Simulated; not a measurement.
# FH5OSi2: molecular dynamics, part 2 of 2

The plan is to follow the molecule's vibrations and see whether its bonds hold. The start is relaxed first. Runs: 40 steps of 4 fs under a Langevin thermostat at 100 K; 166 steps of 0.5 fs under a Langevin thermostat, set from 300 K to 600 K by a schedule; 166 steps of 0.5 fs at constant energy, with velocities drawn for 500 K. SMILES of the start: F[SiH2]O[SiH3].

RKS PBE0/6-31G. The steps go on from the part before.

### Step 9. Frames from the trajectory

Extended XYZ, with forces in eV/Å:

```xyz
9
time_fs=10.5 T=130 dE=0.1543
Si    0.055    0.032   -0.182   -0.049   -0.983    0.728
O    -0.692   -0.042    1.323   -0.073   -0.168    0.254
Si   -1.456   -0.402    2.827    0.477   -0.511   -0.572
H    -2.521   -1.452    2.548    0.046    0.420    0.127
H    -0.559   -0.992    3.914    0.057    0.087   -0.479
H    -1.893    0.902    3.370   -0.426    0.259    0.076
H     1.524   -0.004    0.096    0.053   -0.151   -0.174
H    -0.361    1.174   -0.965   -0.334    0.912   -0.330
F    -0.417   -1.274   -1.175    0.249    0.136    0.371
9
time_fs=21.0 T=205 dE=0.1189
Si    0.066    0.015   -0.188   -0.295    0.391    0.014
O    -0.722   -0.027    1.299    0.026   -0.010    0.189
Si   -1.460   -0.352    2.839    0.487    0.590   -1.056
H    -2.557   -1.290    2.533   -0.282   -0.497    0.159
H    -0.388   -0.913    3.750   -0.284    0.109   -0.025
H    -2.123    0.909    3.379    0.395   -0.223   -0.048
H     1.552   -0.116    0.026   -0.164    0.015    0.037
H    -0.342    1.245   -0.996    0.141   -0.272    0.465
F    -0.377   -1.253   -1.226   -0.024   -0.103    0.266
9
time_fs=31.0 T=173 dE=0.2356
Si    0.069    0.006   -0.190   -0.273    0.948    0.374
O    -0.721    0.004    1.293   -0.270   -0.244    0.038
Si   -1.464   -0.296    2.814   -0.627   -0.683   -1.183
H    -2.630   -1.290    2.679    0.612    0.083   -0.066
H    -0.375   -0.805    3.651    0.339   -0.217    0.600
H    -2.175    0.860    3.394    0.161    0.683    0.088
H     1.510   -0.249   -0.047    0.517    0.013    0.274
H    -0.236    1.408   -0.729    0.024   -0.715   -0.165
F    -0.338   -1.239   -1.260   -0.483    0.133    0.039
9
time_fs=41.5 T=209 dE=0.1594
Si    0.090   -0.003   -0.168    0.888    0.290    0.569
O    -0.722    0.025    1.297    0.017   -0.424   -0.748
Si   -1.472   -0.248    2.777    0.662   -0.218    1.248
H    -2.485   -1.366    2.760   -0.080    0.264   -0.234
H    -0.406   -0.696    3.800   -0.336    0.133   -0.427
H    -1.981    1.071    3.301   -0.229   -0.163   -0.187
H     1.560   -0.315    0.035   -0.285    0.212    0.172
H    -0.187    1.343   -0.732   -0.064    0.035   -0.344
F    -0.299   -1.212   -1.271   -0.574   -0.126   -0.047
9
time_fs=52.0 T=299 dE=0.1118
Si    0.155    0.010   -0.135    0.438    0.383   -0.579
O    -0.717    0.022    1.264   -0.023   -0.200    0.169
Si   -1.474   -0.194    2.763   -0.190    0.581   -0.281
H    -2.450   -1.310    2.586   -0.245    0.046    0.149
H    -0.532   -0.523    3.861    0.361   -0.196    0.152
H    -2.030    1.176    3.086   -0.245   -0.333    0.050
H     1.589   -0.223    0.225    0.041    0.010   -0.015
H    -0.112    1.230   -0.959    0.041    0.203    0.265
F    -0.262   -1.185   -1.246   -0.177   -0.494    0.091
9
time_fs=62.0 T=255 dE=0.1358
Si    0.215    0.046   -0.138    0.270    0.851   -0.055
O    -0.712   -0.001    1.243   -0.162    0.118    0.630
Si   -1.504   -0.142    2.764   -0.381   -0.356   -1.220
H    -2.534   -1.234    2.548    0.308   -0.006    0.326
H    -0.528   -0.397    3.865    0.089   -0.097    0.046
H    -2.305    1.083    3.042    0.087    0.332    0.075
H     1.671   -0.051    0.334   -0.482   -0.260   -0.403
H    -0.022    1.326   -0.950    0.037   -0.458    0.407
F    -0.245   -1.181   -1.210    0.235   -0.123    0.193
9
time_fs=72.5 T=244 dE=0.1414
Si    0.266    0.075   -0.131   -0.862   -1.130    0.975
O    -0.736   -0.027    1.230   -0.002    0.252    0.111
Si   -1.530   -0.102    2.747    0.101   -0.568    0.038
H    -2.494   -1.288    2.858    0.383    0.271   -0.257
H    -0.466   -0.293    3.830   -0.284    0.183   -0.285
H    -2.388    1.111    3.034    0.296    0.040   -0.175
H     1.677   -0.121    0.330    0.044   -0.163   -0.203
H     0.050    1.372   -0.774   -0.128    0.444   -0.481
F    -0.234   -1.206   -1.161    0.451    0.671    0.277
9
time_fs=83.0 T=194 dE=0.2223
Si    0.258    0.068   -0.094   -0.877   -1.284    0.178
O    -0.760   -0.040    1.229    0.095    0.181   -0.312
Si   -1.567   -0.064    2.724    1.998    0.997    0.033
H    -2.301   -1.294    2.947   -0.754   -0.646    0.002
H    -0.408   -0.005    3.715   -0.380   -0.125    0.090
H    -2.249    1.255    2.858   -0.540   -0.056    0.043
H     1.649   -0.325    0.241    0.333    0.295    0.192
H     0.036    1.359   -0.789    0.070    0.200   -0.126
F    -0.214   -1.224   -1.107    0.056    0.438   -0.100
```

On run 2: The set-point goes from 300 to 600 K in 83 fs, and the last tenth of the run averages 256 K. Such a rate, of order 10^16 K/s, is far beyond any furnace or quench, and the atoms lag the set-point. The bonding pattern survives the run.

### Step 10. Run 3

166 steps of 0.5 fs at constant energy, with velocities drawn for 500 K, from the relaxed start. H is given a mass of 10 u.

Input file input.yaml:

```yaml
crystal:
  periodic: [false, false, false]
  atoms:
    - { symbol: Si, position_ang: [0.037704, 0.041986, -0.169035] }
    - { symbol: O, position_ang: [-0.647854, -0.058923, 1.342102] }
    - { symbol: Si, position_ang: [-1.445604, -0.431396, 2.789634] }
    - { symbol: H, position_ang: [-2.582558, -1.375143, 2.519418] }
    - { symbol: H, position_ang: [-0.476763, -1.069544, 3.745033] }
    - { symbol: H, position_ang: [-1.973746, 0.841785, 3.385903] }
    - { symbol: H, position_ang: [1.52744, -0.037737, -0.048883] }
    - { symbol: H, position_ang: [-0.452843, 1.276748, -0.857367] }
    - { symbol: F, position_ang: [-0.448574, -1.274475, -1.115706] }
basis:
  gaussian: { orbitals: "6-31G" }
hamiltonian:
  xc: pbe0
md:
  timestep: 0.5
  n_steps: 166
  ensemble: nve
  temperature: 500.0
  initial_velocities: maxwell_boltzmann
  seed: 916170
  masses: [{ species: H, mass: 10.0 }]
```

Launch:

```sh
$ dft run input.yaml --threads 1 --pin off --max-ram 2048MiB --backend cpu --events-out ev --progress --plain --runs-dir out
```

The log of the run, cut to the lines that bear on the results:

```text
Warning: RAYON_NUM_THREADS=1 ignored (pool sized by the plan → 1); use --threads N
[...]
Functional definition: PBE0
[...]
647 factors; integrals over basis functions are off by at most 1.6e-4 eV
[...]
mean field -20587.50357123 eV, -756.5768015314 hartree, gradient 1.9e-5 eV, S^2 0.000000; 0 other end points of the search recorded, 0 dependent functions left out
[...]
reference -20587.50360276 eV, -756.5768026905 hartree; 25, 25 occupied and 29, 29 virtual orbitals, 647 factors
md step     0: t =     0.00 fs  T =   500.0 K  F+E_penalty+E_count = -20587.50357123 eV  E_kin = 0.452410 eV  conserved = -20587.05116123 eV  (24 SCF iters)
[...]
md step    21: t =    10.50 fs  T =   242.1 K  F+E_penalty+E_count = -20587.26998323 eV  E_kin = 0.219096 eV  conserved = -20587.05088729 eV  (25 SCF iters)
[...]
md step    42: t =    21.00 fs  T =   144.3 K  F+E_penalty+E_count = -20587.18145113 eV  E_kin = 0.130567 eV  conserved = -20587.05088460 eV  (21 SCF iters)
[...]
md step    63: t =    31.50 fs  T =   218.1 K  F+E_penalty+E_count = -20587.24836279 eV  E_kin = 0.197353 eV  conserved = -20587.05100972 eV  (23 SCF iters)
[...]
md step    82: t =    41.00 fs  T =   332.4 K  F+E_penalty+E_count = -20587.35182431 eV  E_kin = 0.300776 eV  conserved = -20587.05104797 eV  (22 SCF iters)
md step    83: t =    41.50 fs  T =   342.8 K  F+E_penalty+E_count = -20587.36121985 eV  E_kin = 0.310144 eV  conserved = -20587.05107625 eV  (21 SCF iters)
```

### Step 11. The log goes on: dynamics from the start

Output, continued, cut to the lines that bear on the results:

```text
md step    84: t =    42.00 fs  T =   351.1 K  F+E_penalty+E_count = -20587.36882106 eV  E_kin = 0.317721 eV  conserved = -20587.05109993 eV  (23 SCF iters)
[...]
md step   104: t =    52.00 fs  T =   253.7 K  F+E_penalty+E_count = -20587.28032797 eV  E_kin = 0.229510 eV  conserved = -20587.05081843 eV  (22 SCF iters)
[...]
md step   124: t =    62.00 fs  T =   300.6 K  F+E_penalty+E_count = -20587.32297263 eV  E_kin = 0.272022 eV  conserved = -20587.05095081 eV  (23 SCF iters)
[...]
md step   144: t =    72.00 fs  T =   207.0 K  F+E_penalty+E_count = -20587.23828816 eV  E_kin = 0.187317 eV  conserved = -20587.05097130 eV  (22 SCF iters)
[...]
md step   164: t =    82.00 fs  T =   225.7 K  F+E_penalty+E_count = -20587.25512067 eV  E_kin = 0.204216 eV  conserved = -20587.05090430 eV  (22 SCF iters)
[...]
Total energy: -20587.26860514 eV, -756.5681666872 hartree
Atom 0 at     0.049205     0.011746    -0.187117 Å, force    -1.110312    -0.468443     1.601931 eV/Å
Atom 1 at    -0.471096    -0.271078     1.454991 Å, force     0.759064     0.563172    -2.152797 eV/Å
Atom 2 at    -1.450987    -0.429132     2.835026 Å, force    -0.171118     0.507264    -0.186715 eV/Å
Atom 3 at    -2.693068    -1.157101     2.397794 Å, force     0.043000    -0.256430     0.289063 eV/Å
Atom 4 at    -0.542775    -1.124471     3.819591 Å, force    -0.417748     0.042651     0.111498 eV/Å
Atom 5 at    -1.975078     0.938263     3.349859 Å, force     0.456323    -0.564886    -0.147151 eV/Å
Atom 6 at     1.516179     0.226756    -0.162197 Å, force     0.251079    -0.343161    -0.048786 eV/Å
Atom 7 at    -0.615473     1.215183    -0.770462 Å, force    -0.199498     0.037663     0.027970 eV/Å
Atom 8 at    -0.421326    -1.297911    -1.193499 Å, force     0.389210     0.482169     0.504987 eV/Å
Dipole moment:     0.023124     0.334449     0.297035 e Å
```

Run time: 7.2 min. Hardware: 1 thread of Arm Neoverse V1, shared host; peak memory 0.11 GiB.

### Step 12. What the atoms did

One step in 9; energies are changes from step 0:

| time (fs) | T (K) | potential energy change (meV/atom) | total energy change (meV/atom) |
| --- | --- | --- | --- |
| 0.0 | 500 | 0.0 | 0.00 |
| 4.5 | 384 | 11.6 | 0.02 |
| 9.0 | 254 | 24.7 | 0.04 |
| 13.5 | 238 | 26.4 | 0.02 |
| 18.0 | 193 | 30.9 | 0.02 |
| 22.5 | 131 | 37.1 | 0.03 |
| 27.0 | 166 | 33.6 | 0.02 |
| 31.5 | 218 | 28.4 | 0.02 |
| 36.0 | 228 | 27.4 | 0.03 |
| 40.5 | 321 | 18.1 | 0.02 |
| 45.0 | 344 | 15.7 | 0.01 |
| 49.5 | 240 | 26.2 | 0.04 |
| 54.0 | 310 | 19.2 | 0.02 |
| 58.5 | 384 | 11.7 | 0.00 |
| 63.0 | 270 | 23.2 | 0.03 |
| 67.5 | 198 | 30.4 | 0.03 |
| 72.0 | 207 | 29.5 | 0.02 |
| 76.5 | 200 | 30.2 | 0.03 |
| 81.0 | 214 | 28.8 | 0.03 |
| 83.0 | 241 | 26.1 | 0.03 |

time (fs), T (K) and a bar:
```
      0.0        500 ##############################
      3.5        423 ########################
      7.0        296 #############
     11.0        241 ########
     14.5        234 ########
     18.0        193 #####
     21.5        139 
     25.5        145 
     29.0        197 #####
     32.5        220 #######
     36.0        228 #######
     39.5        295 #############
     43.5        361 ##################
     47.0        294 #############
     50.5        236 ########
     54.0        310 ##############
     57.5        386 #####################
     61.5        316 ###############
     65.0        221 #######
     68.5        197 #####
     72.0        207 ######
     76.0        201 #####
     79.5        202 #####
     83.0        241 ########
```

### Step 13. Frames from the trajectory

Extended XYZ, with forces in eV/Å:

```xyz
9
time_fs=10.5 T=242 dE=0.2336
Si    0.068    0.095   -0.195   -0.533   -1.042   -0.526
O    -0.618   -0.079    1.294   -1.000   -0.318    2.117
Si   -1.464   -0.467    2.787    0.662    1.871   -0.971
H    -2.584   -1.410    2.574   -0.346   -0.103   -0.226
H    -0.549   -1.084    3.773    0.380   -0.163    0.162
H    -1.920    0.927    3.373    0.151   -1.064   -0.417
H     1.550   -0.097   -0.056   -0.007    0.401   -0.182
H    -0.549    1.328   -0.839    0.464   -0.299    0.018
F    -0.441   -1.299   -1.075    0.229    0.716    0.026
9
time_fs=21.0 T=144 dE=0.3221
Si    0.077    0.112   -0.229   -1.143   -0.999    2.225
O    -0.634   -0.111    1.345    1.094    0.515   -2.035
Si   -1.464   -0.445    2.758   -0.191   -0.194    0.991
H    -2.614   -1.448    2.607    0.183    0.536   -0.200
H    -0.588   -1.111    3.811    0.054    0.160   -0.266
H    -1.855    0.914    3.322   -0.232   -0.369   -0.071
H     1.568   -0.115   -0.080   -0.284    0.604   -0.176
H    -0.600    1.348   -0.819    0.581   -0.405    0.043
F    -0.422   -1.289   -1.035   -0.064    0.151   -0.511
9
time_fs=31.0 T=216 dE=0.2573
Si    0.051    0.096   -0.196    0.328   -0.032    0.591
O    -0.605   -0.119    1.313   -0.300    0.029    0.776
Si   -1.463   -0.428    2.753    0.495   -1.628   -0.062
H    -2.627   -1.436    2.618    0.334    0.691   -0.281
H    -0.616   -1.123    3.825    0.054    0.276   -0.428
H    -1.815    0.872    3.267   -0.584    0.981    0.414
H     1.560   -0.075   -0.120   -0.351    0.528   -0.068
H    -0.593    1.330   -0.796    0.388   -0.248   -0.024
F    -0.408   -1.273   -1.023   -0.365   -0.597   -0.918
9
time_fs=41.5 T=343 dE=0.1424
Si    0.035    0.074   -0.148    0.592   -0.285   -1.535
O    -0.591   -0.127    1.327   -0.639   -0.397    1.743
Si   -1.448   -0.457    2.751    0.115    0.561    0.173
H    -2.616   -1.361    2.599   -0.318   -0.052   -0.390
H    -0.635   -1.112    3.801    0.500   -0.133    0.117
H    -1.827    0.904    3.245   -0.244   -0.001    0.121
H     1.521    0.018   -0.168    0.188    0.182    0.169
H    -0.548    1.288   -0.775   -0.056    0.169   -0.120
F    -0.411   -1.281   -1.055   -0.139   -0.044   -0.278
9
time_fs=52.0 T=254 dE=0.2232
Si    0.034    0.041   -0.141   -0.620   -0.452    0.276
O    -0.596   -0.152    1.411    1.766    0.205   -2.983
Si   -1.435   -0.471    2.764   -1.316    1.361    1.964
H    -2.633   -1.287    2.542   -0.522   -0.419   -0.224
H    -0.606   -1.113    3.788    0.441   -0.311    0.435
H    -1.866    0.942    3.238    0.056   -0.743    0.062
H     1.501    0.132   -0.199    0.508   -0.214    0.303
H    -0.509    1.262   -0.766   -0.403    0.278   -0.101
F    -0.421   -1.293   -1.103    0.090    0.295    0.268
9
time_fs=62.0 T=301 dE=0.1806
Si    0.022   -0.001   -0.139    0.953    1.067   -1.673
O    -0.528   -0.174    1.374   -1.003   -0.566    2.180
Si   -1.455   -0.442    2.825    0.511   -0.061   -1.230
H    -2.692   -1.251    2.467    0.328    0.033    0.181
H    -0.540   -1.139    3.811   -0.306    0.154   -0.095
H    -1.900    0.917    3.241    0.000    0.114    0.311
H     1.522    0.219   -0.200   -0.200   -0.561    0.188
H    -0.507    1.259   -0.767   -0.372   -0.149    0.003
F    -0.427   -1.292   -1.138    0.089   -0.031    0.135
9
time_fs=72.5 T=208 dE=0.2648
Si    0.034   -0.010   -0.178    0.071    0.964    1.073
O    -0.496   -0.224    1.421   -0.092    0.057   -0.343
Si   -1.464   -0.416    2.854    0.667   -1.356   -1.436
H    -2.724   -1.212    2.407    0.684    0.215    0.526
H    -0.502   -1.152    3.828   -0.826    0.439   -0.295
H    -1.938    0.904    3.275   -0.061    0.631    0.447
H     1.530    0.254   -0.183   -0.251   -0.625    0.019
H    -0.544    1.245   -0.768   -0.327   -0.163   -0.012
F    -0.429   -1.293   -1.168    0.135   -0.162    0.022
9
time_fs=83.0 T=241 dE=0.2350
Si    0.049    0.012   -0.187   -1.110   -0.468    1.602
O    -0.471   -0.271    1.455    0.759    0.563   -2.153
Si   -1.451   -0.429    2.835   -0.171    0.507   -0.187
H    -2.693   -1.157    2.398    0.043   -0.256    0.289
H    -0.543   -1.125    3.820   -0.418    0.043    0.112
H    -1.975    0.938    3.350    0.456   -0.565   -0.147
H     1.516    0.227   -0.162    0.251   -0.343   -0.049
H    -0.616    1.215   -0.770   -0.200    0.038    0.028
F    -0.421   -1.298   -1.194    0.389    0.482    0.505
```

Reading of run 3. The temperature starts at 500 K and averages 266 K in the second half, where it ranges from 197 to 386 K. About half is expected from a start at a minimum: kinetic energy passes into potential energy until both shares match. The total energy strays from its start by at most 0.04 meV/atom, 0.2 % of the mean kinetic energy, which is good for a step of 0.5 fs. The bonding pattern survives the run.

### Step 14. Summary of results

What follows sums up all 2 parts.

| quantity | value |
| --- | --- |
| relaxation of the start | 10 moves, 0.556 eV lower |
| run 1: length | 40 steps of 4 fs |
| run 1: temperature, first and last step | 89 and 1040 K |
| run 1: temperature, second half | mean 1540 K, from 105 to 7037 K |
| run 1: potential energy, second half | +359 meV/atom from this run's first step |
| run 1: bonds formed or broken | 1 |
| run 2: length | 166 steps of 0.5 fs |
| run 2: temperature, first and last step | 267 and 194 K |
| run 2: temperature, second half | mean 251 K, from 193 to 319 K |
| run 2: potential energy, second half | +17 meV/atom from this run's first step |
| run 2: bonds formed or broken | 0 |
| run 3: length | 166 steps of 0.5 fs |
| run 3: temperature, first and last step | 500 and 241 K |
| run 3: temperature, second half | mean 266 K, from 197 to 386 K |
| run 3: potential energy, second half | +24 meV/atom from this run's first step |
| run 3: largest change of the total energy | 0.04 meV/atom |
| run 3: bonds formed or broken | 0 |

What this shows: Mean temperatures of the second halves: none that means anything (unstable run), 251 K, 266 K. Bonds changed in run 1 (an artefact of the unstable or too long step). A run of 83 fs with 9 atoms shows the motion but fixes no equilibrium value. The basis is very small, so the numbers are rough.
